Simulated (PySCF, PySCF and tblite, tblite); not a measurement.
# C9H10O: conformers and averaged spectra, part 2 of 4

PySCF and tblite. Atoms count from 0. The steps go on from the part before.

### Step 6. DFT optimisation, start 2: PBE0-D3(BJ)/def2-SVP

Job settings and geometry (Å):

```
{"job": {"kind": "geom", "xc": "PBE0", "basis": "def2-SVP", "d3": "d3bj", "grid": 1, "maxiter": 40}, "charge": 0, "multiplicity": 1}
C      2.594654     0.572158     0.287075
C      2.523667    -0.731431     0.100244
C      1.541830    -1.419977    -0.806831
O      0.991769    -0.609794    -1.818257
C      0.061949     0.330623    -1.485257
C     -0.006452     0.997640    -0.267425
C     -1.012195     1.924416    -0.046926
C     -1.950485     2.199454    -1.023769
C     -1.879380     1.539117    -2.240722
C     -0.884212     0.612895    -2.471830
H      1.921543     1.251742    -0.208498
H      3.325077     1.012582     0.943129
H      3.205617    -1.409253     0.596572
H      0.745105    -1.886599    -0.207751
H      2.061269    -2.221096    -1.347137
H      0.721686     0.815539     0.507557
H     -1.054273     2.437420     0.902968
H     -2.729882     2.923636    -0.841583
H     -2.604544     1.747634    -3.013528
H     -0.813638     0.088056    -3.411802
```

Output:

```text
step      E/eV     max force
  0    -11519.77705   1.3886
  1    -11520.10716   0.8664
  2    -11520.33933   0.6192
  3    -11520.47399   0.4757
  4    -11520.57195   0.4782
  5    -11520.62296   0.3788
  6    -11520.66124   0.5065
  7    -11520.66708   0.7439
  8    -11520.68358   0.2882
  9    -11520.68702   0.5612
 10    -11520.68081   0.3176
 11    -11520.69635   0.6719
 12    -11520.69963   0.5221
 13    -11520.70608   0.1046
 14    -11520.70874   0.3924
 15    -11520.71178   0.1635
 16    -11520.71412   0.1997
 17    -11520.71473   0.1976
 18    -11520.71560   0.0637
 19    -11520.71587   0.0747
 20    -11520.71612   0.0634
 21    -11520.71624   0.0374
 22    -11520.71622   0.0250
```

Run time: 5.8 min. Hardware: 1 thread of Arm Neoverse V2, shared host; peak memory 0.83 GiB.

Relaxing gained 0.939 eV and moved the atoms by 0.56 Å on average (rms).

### Step 7. DFT optimisation, start 3: PBE0-D3(BJ)/def2-SVP

Job settings and geometry (Å):

```
{"job": {"kind": "geom", "xc": "PBE0", "basis": "def2-SVP", "d3": "d3bj", "grid": 1, "maxiter": 40}, "charge": 0, "multiplicity": 1}
C     -4.043256     0.367739     0.134715
C     -2.973999     0.390447    -0.636656
C     -1.673948    -0.270078    -0.294919
O     -0.630264     0.626481    -0.620996
C      0.585722     0.123166    -0.967314
C      1.680146     0.942677    -0.684361
C      2.958661     0.530215    -0.993705
C      3.171193    -0.703730    -1.589719
C      2.089801    -1.516122    -1.871358
C      0.799453    -1.113389    -1.565657
H     -4.046657    -0.135223     1.088046
H     -4.963642     0.842149    -0.157994
H     -2.974945     0.904031    -1.587294
H     -1.570149    -1.194700    -0.886876
H     -1.643793    -0.531585     0.771578
H      1.495535     1.898765    -0.220188
H      3.796127     1.174015    -0.769029
H      4.172233    -1.027005    -1.831219
H      2.242989    -2.479488    -2.335694
H     -0.024471    -1.770224    -1.798054
```

Output:

```text
step      E/eV     max force
  0    -11520.48877   0.8746
  1    -11520.56402   0.2114
  2    -11520.57313   0.3932
  3    -11520.58162   0.3441
  4    -11520.59311   0.1743
  5    -11520.60379   0.4962
  6    -11520.62002   0.4000
  7    -11520.63707   0.3052
  8    -11520.64545   0.3972
  9    -11520.59355   1.2507
 10    -11520.65627   0.2798
 11    -11520.66381   0.0958
 12    -11520.66335   0.3349
 13    -11520.66786   0.0732
 14    -11520.66869   0.1194
 15    -11520.67035   0.1005
 16    -11520.67085   0.1465
 17    -11520.67148   0.0742
 18    -11520.67184   0.0899
 19    -11520.67224   0.0545
 20    -11520.67263   0.0430
 21    -11520.67264   0.0796
 22    -11520.67280   0.0453
 23    -11520.67272   0.0898
 24    -11520.67285   0.0248
```

It took 6.1 min on 1 thread of Arm Neoverse V2, shared host; peak memory 0.79 GiB.

The energy fell by 0.184 eV, and the atoms moved 0.50 Å (root mean square).

### Step 8. DFT optimisation, start 4: PBE0-D3(BJ)/def2-SVP

Job settings and geometry (Å):

```
{"job": {"kind": "geom", "xc": "PBE0", "basis": "def2-SVP", "d3": "d3bj", "grid": 1, "maxiter": 40}, "charge": 0, "multiplicity": 1}
C     -3.602338    -0.165890    -0.945702
C     -2.317308    -0.153808    -0.649078
C     -1.761653    -0.531708     0.694636
O     -0.728162     0.330431     1.124055
C      0.507581     0.244827     0.555508
C      1.559102     0.716070     1.344317
C      2.857356     0.665732     0.883114
C      3.134094     0.145248    -0.371908
C      2.096223    -0.323626    -1.154309
C      0.786952    -0.276541    -0.703099
H     -4.348635    -0.454846    -0.223879
H     -3.961722     0.103311    -1.923883
H     -1.581231     0.149037    -1.381525
H     -1.411665    -1.575331     0.680988
H     -2.536083    -0.444979     1.461845
H      1.325305     1.116926     2.318146
H      3.659123     1.035033     1.505421
H      4.149748     0.108197    -0.735317
H      2.298855    -0.732214    -2.133795
H      0.001403    -0.647488    -1.343238
```

Output:

```text
step      E/eV     max force
  0    -11520.43040   0.7427
  1    -11520.54791   0.3800
  2    -11520.59631   0.2609
  3    -11520.61244   0.2388
  4    -11520.62354   0.2374
  5    -11520.63129   0.2825
  6    -11520.63689   0.1580
  7    -11520.63873   0.1265
  8    -11520.64034   0.0472
  9    -11520.64086   0.1442
 10    -11520.64041   0.1839
 11    -11520.64163   0.0637
 12    -11520.64189   0.1396
 13    -11520.64214   0.0377
 14    -11520.64226   0.0342
 15    -11520.64236   0.0127
```

Run time: 3.9 min. Hardware: 1 thread of Arm Neoverse V2, shared host; peak memory 0.81 GiB.

Gain 0.212 eV; displacement 0.37 Å root mean square.

### Step 9. DFT optimisation, start 5: PBE0-D3(BJ)/def2-SVP

Job settings and geometry (Å):

```
{"job": {"kind": "geom", "xc": "PBE0", "basis": "def2-SVP", "d3": "d3bj", "grid": 1, "maxiter": 40}, "charge": 0, "multiplicity": 1}
C      3.621733    -0.095346     0.450842
C      3.049930    -0.065119    -0.736685
C      1.570295    -0.022002    -0.976464
O      0.917151     0.604217     0.102478
C     -0.369186     0.259211     0.381048
C     -1.141049     1.251980     0.988231
C     -2.458432     1.011103     1.315115
C     -3.032358    -0.221880     1.044152
C     -2.271446    -1.206128     0.443395
C     -0.946004    -0.976580     0.109637
H      3.033504    -0.089500     1.351477
H      4.691602    -0.126726     0.562890
H      3.634842    -0.070383    -1.646948
H      1.199565    -1.052042    -1.105230
H      1.375792     0.524664    -1.913628
H     -0.678674     2.205096     1.191841
H     -3.042981     1.788757     1.784127
H     -4.063800    -0.411018     1.299849
H     -2.707473    -2.170714     0.227338
H     -0.379581    -1.766585    -0.358636
```

Output:

```text
step      E/eV     max force
  0    -11520.48496   0.8648
  1    -11520.56716   0.3704
  2    -11520.57567   0.5578
  3    -11520.55029   0.8096
  4    -11520.58879   0.1673
  5    -11520.59241   0.3121
  6    -11520.59724   0.3034
  7    -11520.60438   0.2360
  8    -11520.61416   0.2468
  9    -11520.62167   0.5116
 10    -11520.63261   0.4869
 11    -11520.64644   0.6407
 12    -11520.65056   0.6416
 13    -11520.53640   1.9978
 14    -11520.67187   0.8681
 15    -11520.68182   0.2292
 16    -11520.68878   0.2737
 17    -11520.69629   0.1626
 18    -11520.70321   0.2908
 19    -11520.68750   0.7289
 20    -11520.70758   0.1480
 21    -11520.70839   0.2753
 22    -11520.71009   0.2011
 23    -11520.71026   0.1585
 24    -11520.71093   0.1560
 25    -11520.71086   0.1435
 26    -11520.71144   0.0890
 27    -11520.71154   0.0704
 28    -11520.71203   0.0620
 29    -11520.71212   0.0964
 30    -11520.71277   0.0618
 31    -11520.71318   0.0837
 32    -11520.71398   0.0504
 33    -11520.71419   0.0703
 34    -11520.71431   0.0250
 35    -11520.71434   0.0263
 36    -11520.71436   0.0145
```

Wall time 9.2 min (1 thread of Arm Neoverse V2, shared host); peak memory 0.81 GiB.

Gain 0.229 eV; displacement 0.77 Å root mean square.

### Step 10. Shieldings, conformer 1: WP04/pcSseg-1 in chloroform

Job settings and geometry (Å):

```
{"job": {"xc": "WP04", "basis": "pcSseg-1", "solvent": "chloroform", "kind": "nmr", "pop": true}, "charge": 0, "multiplicity": 1}
C      3.055803     1.181859     0.133571
C      2.497814    -0.026110     0.062827
C      1.764293    -0.558596    -1.130815
O      0.631820    -1.324168    -0.795019
C     -0.485660    -0.712013    -0.338876
C     -1.552316    -1.559825    -0.010278
C     -2.750771    -1.030062     0.449428
C     -2.908812     0.350562     0.589785
C     -1.846566     1.188662     0.265279
C     -0.634315     0.671600    -0.196400
H      2.971483     1.901989    -0.688148
H      3.624103     1.497966     1.011543
H      2.589120    -0.729151     0.899887
H      2.417495    -1.261663    -1.672766
H      1.505593     0.254272    -1.834625
H     -1.410319    -2.635477    -0.129125
H     -3.573880    -1.703984     0.700655
H     -3.851559     0.766071     0.951831
H     -1.951684     2.270757     0.374096
H      0.186898     1.349792    -0.424300
```

Output:

```text
coarse grid: 17064 points
cycle   1  E = -434.0231616896  dE =  1.357e+00  |g| = 9.134e-01  |ddm| = 4.374e+00
cycle   2  E = -433.8947631960  dE =  1.284e-01  |g| = 1.236e+00  |ddm| = 1.837e+00
cycle   3  E = -434.1892829606  dE = -2.945e-01  |g| = 2.357e-01  |ddm| = 1.168e+00
cycle   4  E = -434.1999233276  dE = -1.064e-02  |g| = 4.592e-02  |ddm| = 1.967e-01
cycle   5  E = -434.2003291479  dE = -4.058e-04  |g| = 1.943e-02  |ddm| = 4.710e-02
cycle   6  E = -434.2004120282  dE = -8.288e-05  |g| = 7.427e-03  |ddm| = 2.313e-02
cycle   7  E = -434.2004256871  dE = -1.366e-05  |g| = 2.185e-03  |ddm| = 7.912e-03
cycle   8  E = -434.2004269015  dE = -1.214e-06  |g| = 4.094e-04  |ddm| = 1.881e-03
final grid: 165800 points
cycle   9  E = -434.3063335174  dE = -7.861e-05  |g| = 1.095e-02  |ddm| = 6.717e-02
cycle  10  E = -434.3063015428  dE =  3.197e-05  |g| = 1.704e-02  |ddm| = 2.050e-02
cycle  11  E = -434.3063589162  dE = -5.737e-05  |g| = 2.688e-03  |ddm| = 1.340e-02
cycle  12  E = -434.3063604956  dE = -1.579e-06  |g| = 2.975e-04  |ddm| = 2.679e-03
cycle  13  E = -434.3063605012  dE = -5.588e-09  |g| = 2.520e-04  |ddm| = 4.582e-04
cycle  14  E = -434.3063605177  dE = -1.657e-08  |g| = 4.432e-05  |ddm| = 2.324e-04
cycle  15  E = -434.3063605181  dE = -4.227e-10  |g| = 1.893e-05  |ddm| = 4.364e-05
converged SCF energy = -434.3063605181

GIAO shielding tensors (ppm)
atom      isotropic    diamagn.    paramagn.     s11        s22        s33       span
  0 C       47.881     255.335    -207.453    -70.489     62.094    152.040    222.529
  1 C       27.583     258.409    -230.826    -90.493     36.636    136.605    227.099
  2 C      101.111     247.858    -146.747     73.078     93.730    136.525     63.447
  3 O      195.154     403.030    -207.876    126.569    200.005    258.889    132.321
  4 C        7.439     257.100    -249.661    -77.715     -0.431    100.462    178.177
  5 C       49.760     254.469    -204.709    -40.461     38.800    150.941    191.402
  6 C       37.898     254.170    -216.272    -72.199     24.708    161.183    233.381
  7 C       47.338     255.017    -207.679    -59.171     37.070    164.117    223.288
  8 C       38.054     254.979    -216.925    -72.935     25.605    161.492    234.427
  9 C       55.689     260.819    -205.130    -32.109     34.331    164.846    196.955
 10 H       26.047      31.236      -5.189     22.135     26.105     29.901      7.765
 11 H       26.141      28.535      -2.393     22.883     25.800     29.741      6.858
 12 H       25.725      32.550      -6.825     22.594     25.872     28.709      6.115
 13 H       26.826      27.333      -0.508     22.256     26.982     31.240      8.984
 14 H       27.115      33.029      -5.914     24.925     25.518     30.903      5.978
 15 H       24.729      32.131      -7.402     20.960     24.404     28.824      7.864
 16 H       24.387      28.789      -4.402     21.105     24.941     27.116      6.011
 17 H       24.737      29.279      -4.542     21.541     25.542     27.127      5.587
 18 H       24.462      32.035      -7.572     21.028     24.554     27.805      6.776
 19 H       24.840      37.982     -13.141     19.771     24.650     30.100     10.329
```

Wall time 34 s (1 thread of Arm Neoverse V2, shared host); peak memory 1.2 GiB.

Key values: HOMO -7.64 eV, LUMO -2.36 eV; dipole 1.75 D.

### Step 11. Single-point energy, conformer 1: CAM-B3LYP/def2-SVPD in chloroform

Changed since step 10:

```diff
@@ -1,2 +1,2 @@
-{"job": {"xc": "WP04", "basis": "pcSseg-1", "solvent": "chloroform", "kind": "nmr", "pop": true}, "charge": 0, "multiplicity": 1}
+{"job": {"xc": "CAM-B3LYP", "basis": "def2-SVPD", "solvent": "chloroform", "kind": "sp"}, "charge": 0, "multiplicity": 1}
 C      3.055803     1.181859     0.133571
```

Output:

```text
coarse grid: 17064 points
cycle   1  E = -423.4944217513  dE =  1.786e+00  |g| = 5.420e-01  |ddm| = 1.977e+01
cycle   2  E = -423.5003940228  dE = -5.972e-03  |g| = 5.751e-01  |ddm| = 3.309e+00
cycle   3  E = -423.5594107418  dE = -5.902e-02  |g| = 7.947e-02  |ddm| = 9.881e-01
cycle   4  E = -423.5604422012  dE = -1.031e-03  |g| = 3.601e-02  |ddm| = 3.792e-01
cycle   5  E = -423.5607454454  dE = -3.032e-04  |g| = 6.565e-03  |ddm| = 2.008e-01
cycle   6  E = -423.5607548886  dE = -9.443e-06  |g| = 2.439e-03  |ddm| = 3.108e-02
final grid: 165800 points
cycle   7  E = -423.6534157344  dE = -4.602e-05  |g| = 4.751e-03  |ddm| = 2.120e-01
cycle   8  E = -423.6534137961  dE =  1.938e-06  |g| = 5.736e-03  |ddm| = 3.046e-02
cycle   9  E = -423.6534212502  dE = -7.454e-06  |g| = 5.331e-04  |ddm| = 1.611e-02
cycle  10  E = -423.6534213101  dE = -5.997e-08  |g| = 1.816e-04  |ddm| = 2.752e-03
cycle  11  E = -423.6534213180  dE = -7.844e-09  |g| = 5.755e-05  |ddm| = 9.595e-04
cycle  12  E = -423.6534213188  dE = -8.497e-10  |g| = 1.612e-05  |ddm| = 2.255e-04
converged SCF energy = -423.6534213188
```

It took 28 s on 1 thread of Arm Neoverse V2, shared host; peak memory 1.4 GiB.

This run: HOMO -7.70 eV, LUMO 0.70 eV; dipole 1.67 D.

### Step 12. Shieldings, conformer 2: WP04/pcSseg-1 in chloroform

Job settings and geometry (Å):

```
{"job": {"xc": "WP04", "basis": "pcSseg-1", "solvent": "chloroform", "kind": "nmr", "pop": false}, "charge": 0, "multiplicity": 1}
C      3.073371     0.567776    -0.260011
C      2.604981    -0.622069     0.111102
C      1.493445    -1.359306    -0.571187
O      0.888273    -0.657787    -1.623046
C     -0.065859     0.266179    -1.356484
C     -0.422943     0.690221    -0.072535
C     -1.430358     1.643976     0.081113
C     -2.081427     2.184778    -1.022947
C     -1.712712     1.763003    -2.302417
C     -0.714437     0.812048    -2.472043
H      2.642752     1.104440    -1.109048
H      3.898617     1.043523     0.275015
H      3.050678    -1.148682     0.963589
H      0.737256    -1.684863     0.169418
H      1.896300    -2.282035    -1.022948
H      0.092655     0.304501     0.806979
H     -1.698739     1.971863     1.087845
H     -2.866509     2.932093    -0.890760
H     -2.211597     2.178563    -3.181408
H     -0.414642     0.466539    -3.463998
```

Output:

```text
coarse grid: 17064 points
cycle   1  E = -434.0196533828  dE =  1.374e+00  |g| = 9.213e-01  |ddm| = 4.385e+00
cycle   2  E = -433.8751649694  dE =  1.445e-01  |g| = 1.269e+00  |ddm| = 1.882e+00
cycle   3  E = -434.1889546019  dE = -3.138e-01  |g| = 2.385e-01  |ddm| = 1.219e+00
cycle   4  E = -434.1999367723  dE = -1.098e-02  |g| = 4.954e-02  |ddm| = 2.011e-01
cycle   5  E = -434.2004159657  dE = -4.792e-04  |g| = 2.036e-02  |ddm| = 4.983e-02
cycle   6  E = -434.2005046873  dE = -8.872e-05  |g| = 7.871e-03  |ddm| = 2.297e-02
cycle   7  E = -434.2005201397  dE = -1.545e-05  |g| = 2.034e-03  |ddm| = 8.053e-03
cycle   8  E = -434.2005212018  dE = -1.062e-06  |g| = 4.109e-04  |ddm| = 1.834e-03
final grid: 165800 points
cycle   9  E = -434.3060332438  dE = -6.806e-05  |g| = 1.035e-02  |ddm| = 5.666e-02
cycle  10  E = -434.3060079740  dE =  2.527e-05  |g| = 1.556e-02  |ddm| = 1.900e-02
cycle  11  E = -434.3060563905  dE = -4.842e-05  |g| = 2.583e-03  |ddm| = 1.218e-02
cycle  12  E = -434.3060578241  dE = -1.434e-06  |g| = 2.629e-04  |ddm| = 2.523e-03
cycle  13  E = -434.3060578295  dE = -5.377e-09  |g| = 2.134e-04  |ddm| = 3.999e-04
cycle  14  E = -434.3060578411  dE = -1.165e-08  |g| = 4.218e-05  |ddm| = 1.971e-04
cycle  15  E = -434.3060578415  dE = -3.852e-10  |g| = 1.581e-05  |ddm| = 4.260e-05
converged SCF energy = -434.3060578415

GIAO shielding tensors (ppm)
atom      isotropic    diamagn.    paramagn.     s11        s22        s33       span
  0 C       51.221     255.023    -203.802    -67.023     58.186    162.501    229.524
  1 C       32.436     259.533    -227.097    -89.078     49.368    137.018    226.096
  2 C      102.293     249.298    -147.005     78.161     90.396    138.323     60.162
  3 O      207.246     401.622    -194.376    125.984    240.396    255.358    129.374
  4 C        7.568     257.325    -249.758    -78.450     -0.950    102.103    180.553
  5 C       55.621     261.368    -205.747    -33.272     35.066    165.070    198.342
  6 C       38.126     255.196    -217.070    -72.642     25.498    161.523    234.164
  7 C       47.278     254.904    -207.626    -58.935     36.700    164.068    223.004
  8 C       37.946     253.878    -215.932    -71.927     24.649    161.115    233.042
  9 C       49.951     253.406    -203.456    -39.754     38.400    151.206    190.960
 10 H       26.368      32.676      -6.309     23.021     24.980     31.102      8.081
 11 H       26.306      27.473      -1.167     23.864     25.796     29.259      5.394
 12 H       25.798      30.257      -4.459     24.691     25.750     26.954      2.264
 13 H       27.120      34.666      -7.547     24.525     25.565     31.269      6.744
 14 H       26.834      27.944      -1.109     22.219     26.310     31.974      9.755
 15 H       25.058      38.673     -13.614     20.677     24.031     30.466      9.788
 16 H       24.464      32.850      -8.385     21.021     24.679     27.693      6.672
 17 H       24.727      29.151      -4.424     21.530     25.562     27.088      5.558
 18 H       24.365      27.705      -3.339     21.093     24.904     27.099      6.006
 19 H       24.593      31.036      -6.442     20.846     24.217     28.717      7.870
```

It took 33 s on 1 thread of Arm Neoverse V2, shared host; peak memory 1.3 GiB.

Key values: HOMO -7.64 eV, LUMO -2.29 eV; dipole 1.71 D.

### Step 13. Single-point energy, conformer 2: CAM-B3LYP/def2-SVPD in chloroform

Changed since step 12:

```diff
@@ -1,2 +1,2 @@
-{"job": {"xc": "WP04", "basis": "pcSseg-1", "solvent": "chloroform", "kind": "nmr", "pop": false}, "charge": 0, "multiplicity": 1}
+{"job": {"xc": "CAM-B3LYP", "basis": "def2-SVPD", "solvent": "chloroform", "kind": "sp"}, "charge": 0, "multiplicity": 1}
 C      3.073371     0.567776    -0.260011
```

Output:

```text
coarse grid: 17064 points
cycle   1  E = -423.4929511256  dE =  1.805e+00  |g| = 5.492e-01  |ddm| = 1.999e+01
cycle   2  E = -423.4973497731  dE = -4.399e-03  |g| = 5.893e-01  |ddm| = 3.334e+00
cycle   3  E = -423.5602574595  dE = -6.291e-02  |g| = 7.933e-02  |ddm| = 1.112e+00
cycle   4  E = -423.5612807976  dE = -1.023e-03  |g| = 3.662e-02  |ddm| = 3.655e-01
cycle   5  E = -423.5615954911  dE = -3.147e-04  |g| = 6.380e-03  |ddm| = 2.102e-01
cycle   6  E = -423.5616044043  dE = -8.913e-06  |g| = 2.446e-03  |ddm| = 3.204e-02
final grid: 165800 points
cycle   7  E = -423.6539822009  dE = -4.366e-05  |g| = 4.515e-03  |ddm| = 1.832e-01
cycle   8  E = -423.6539806863  dE =  1.515e-06  |g| = 5.331e-03  |ddm| = 3.402e-02
cycle   9  E = -423.6539871996  dE = -6.513e-06  |g| = 5.096e-04  |ddm| = 1.562e-02
cycle  10  E = -423.6539872531  dE = -5.347e-08  |g| = 1.775e-04  |ddm| = 2.176e-03
cycle  11  E = -423.6539872602  dE = -7.142e-09  |g| = 5.496e-05  |ddm| = 1.021e-03
cycle  12  E = -423.6539872609  dE = -7.087e-10  |g| = 1.444e-05  |ddm| = 2.303e-04
converged SCF energy = -423.6539872609
```

Wall time 29 s (1 thread of Arm Neoverse V2, shared host); peak memory 1.5 GiB.

This run: HOMO -7.69 eV, LUMO 0.79 eV; dipole 1.70 D.

[end of part 2 of 4]
